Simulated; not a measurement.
# CuNiO2: the cost of one run

Method: DFT PBE, scalar-relativistic, plane waves, PAW.

## Step 1: The system as given

It takes space group P4/mmm (No. 123, tetragonal). Conventional cell: a = 3.535 Å, b = 3.535 Å, c = 3.047 Å, α = 90.00°, β = 90.00°, γ = 90.00°. Around Cu (site symmetry 4/mmm) lie 8 O at 2.33 Å. Ni (site symmetry 4/mmm) has 4 O at 1.77 Å as nearest neighbours. O (site symmetry mmm) is surrounded by 2 Ni at 1.77 Å and 4 Cu at 2.33 Å.

As a file:

```
CELL_PARAMETERS angstrom
3.53467 0.00000 0.00000
0.00000 3.53467 0.00000
0.00000 0.00000 3.04731
ATOMIC_POSITIONS crystal
Cu 0.50000 0.50000 0.50000
Ni 0.00000 0.00000 0.00000
O 0.50000 0.00000 0.00000
O 0.00000 0.50000 0.00000
```

This is candidate A: CaFeO2 type (P4/mmm, No. 123).

(A quick probe on a coarse mesh, which set the mesh and smearing, is not shown.)

## Step 3: A loose first relaxation (candidate A)

input.yaml

```yaml
crystal:
  lattice:
    - [3.5346724756, 0.0, 0.0]
    - [0.0, 3.5346724756, 0.0]
    - [0.0, 0.0, 3.0473137654]
  atoms:
    - { symbol: Cu, position: [0.5, 0.5, 0.5], spin: 0.34 }
    - { symbol: Ni, position: [0.0, 0.0, 0.0], spin: 0.43 }
    - { symbol: O, position: [0.5, 0.0, 0.0], spin: 0.17 }
    - { symbol: O, position: [0.0, 0.5, 0.0], spin: 0.17 }
basis:
  ecutwfc: 420
kpoints:
  mp_grid: { grid: [6, 6, 6] }
hamiltonian:
  xc: pbe
scf:
  occupations: { method: gaussian, width: 0.1 }
  lower_state_search: "off"
output:
  forces: true
  stress: true
  eigenvalues: true
  populations: true
magnetization:
  spin_polarized: true
relax:
  adjacent_minimum: "off"
  f_tol: 0.04
  max_steps: 70
  cell: { stress_tol: 0.4 }
```

The run is started by

```bash
$ dft run input.yaml --threads 1 --pin off --max-ram 2560MiB --backend cpu --events-out ev --progress --plain --runs-dir out
```

What time and memory should one allow on 1 thread of Arm Neoverse V2, shared host?

About 59 s, with a peak of 0.38 GiB.
